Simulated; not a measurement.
**TlBr (SMILES [Br][Tl]) at revPBE-D3(BJ)/def2-SVP (core potential)**

What is the vertical singlet–triplet gap of TlBr at revPBE-D3(BJ)/def2-SVP (core potential)? 

The results are computed with an electronic-structure code.

9 further runs of the same task are left out: 4 for a known fault of the program, 1 that didn't finish, 4 set aside as unsound or not needed.

### 1 The molecule

The species is TlBr (2 atoms), meant as a singlet with charge 0. As SMILES, `[Br][Tl]`. The bond length is the measured one.

Bond lengths: Br1–Tl2 2.618 Å.

### 2 Energy and forces at revPBE-D3(BJ)/def2-SVP (core potential)

The input, molecule.yaml:

```yaml
crystal:
  periodic: [false, false, false]
  atoms:
    - {symbol: Br, position_ang: [0.000000, 0.000000, 0.000000]}
    - {symbol: Tl, position_ang: [0.000000, 0.000000, 2.618191]}
basis:
  gaussian: {orbitals: def2-SVP}
total_charge: 0
hamiltonian: {xc: {name: revPBE}, dispersion: d3bj}
accuracy: high
output: {forces: true, orbitals: {seedname: orbitals}}
```

Command:

```bash
dft run molecule.yaml --threads 1 --pin off --max-ram 2610MiB --events-out events.jsonl --progress --plain --runs-dir runs
```

The program printed:

```text
Warning: RAYON_NUM_THREADS=1 ignored (pool sized by the plan → 1); use --threads N
Functional definition: revPBE
  name "revPBE"
  parameter kappa = 1.245
  parameter beta = 0.06672455060314922
  exchange = pbe_x(kappa = kappa, mu = beta*pi^2/3)
  correlation = pbe_c(beta = beta)
1075 factors; integrals over basis functions are off by at most 4.7e-9 eV
mean field evaluation 1: about -74729.7786 eV, gradient 1.5e1 eV
mean field evaluation 2: about -74715.4842 eV, gradient 6.5e1 eV
mean field evaluation 4: about -74730.7295 eV, gradient 1.0e0 eV
mean field evaluation 8: about -74730.7349 eV, gradient 6.6e-3 eV
mean field evaluation 16: about -74730.7349 eV, gradient 8.7e-8 eV
mean field -74730.73492686 eV, -2746.3038542505 hartree, gradient 6.4e-9 eV, S^2 0.000000; 0 other end points of the search recorded, 0 dependent functions left out
the calculation of the forces begins
reference -74730.73493013 eV, -2746.3038543707 hartree; 28, 28 occupied and 30, 30 virtual orbitals, 1075 factors
Total energy: -74730.81058742 eV, -2746.3066347249 hartree
Atom 0 at     0.000000     0.000000     0.000000 Å, force     0.000000     0.000000    -0.733255 eV/Å
Atom 1 at     0.000000     0.000000     2.618191 Å, force     0.000000     0.000000     0.733255 eV/Å
Dipole moment:     0.000000    -0.000000     0.780032 e Å
```

Run time: 4.8 s. Hardware: 1 thread of Arm Neoverse V1, shared host.

### 3 The triplet

molecule.yaml, as its differences from that of step 2:

```diff
@@ -8,2 +8,3 @@
 total_charge: 0
+magnetization: {spin_polarized: true, initial_magnetization: 2}
 hamiltonian: {xc: {name: revPBE}, dispersion: d3bj}
```

Command:

```bash
dft run molecule.yaml --threads 1 --pin off --max-ram 2610MiB --events-out events.jsonl --progress --plain --runs-dir runs
```

The program printed, cut to the lines that bear on the results:

```text
Warning: RAYON_NUM_THREADS=1 ignored (pool sized by the plan → 1); use --threads N
[... 2 set-up lines as earlier in the session ...]
[...]
1075 factors; integrals over basis functions are off by at most 4.7e-9 eV
[...]
mean field -74726.85649051 eV, -2746.1613243437 hartree, gradient 6.0e-9 eV, S^2 2.002984; 10 other end points of the search recorded, 0 dependent functions left out
[...]
reference -74726.85649407 eV, -2746.1613244746 hartree; 29, 27 occupied and 29, 31 virtual orbitals, 1075 factors
Total energy: -74726.93215136 eV, -2746.1641048288 hartree
Atom 0 at     0.000000     0.000000     0.000000 Å, force    -0.000000    -0.000000    -0.839472 eV/Å
Atom 1 at     0.000000     0.000000     2.618191 Å, force    -0.000000     0.000000     0.839472 eV/Å
Dipole moment:     0.000000    -0.000000     0.176267 e Å
```

Wall time 23 s (1 thread of Arm Neoverse V1, shared host).

### 4 What came out

At revPBE-D3(BJ)/def2-SVP (core potential):

| quantity | value |
| --- | --- |
| singlet: total energy | -2746.30663 Eh |
| singlet: dipole moment | 3.75 D |
| singlet: HOMO energy | -6.09 eV |
| singlet: LUMO energy | -2.27 eV |
| singlet: HOMO–LUMO gap | 3.82 eV |
| singlet: dispersion energy | -7.30 kJ/mol |
| singlet: largest force on an atom | 0.733 eV/Å |
| triplet: total energy | -2746.16410 Eh |
| triplet: dipole moment | 0.85 D |
| triplet: HOMO energy (highest over α and β) | -2.79 eV |
| triplet: dispersion energy | -7.30 kJ/mol |
| triplet: ⟨S²⟩ | 2.003 |
| triplet: largest force on an atom | 0.839 eV/Å |
| vertical energy of the triplet above the singlet | 3.878 eV |

What this shows: At this shape the triplet lies 3.88 eV (89 kcal/mol) above the singlet. The largest force (singlet) is 0.73 eV/Å: the shape isn't a stationary point for this species at this level.
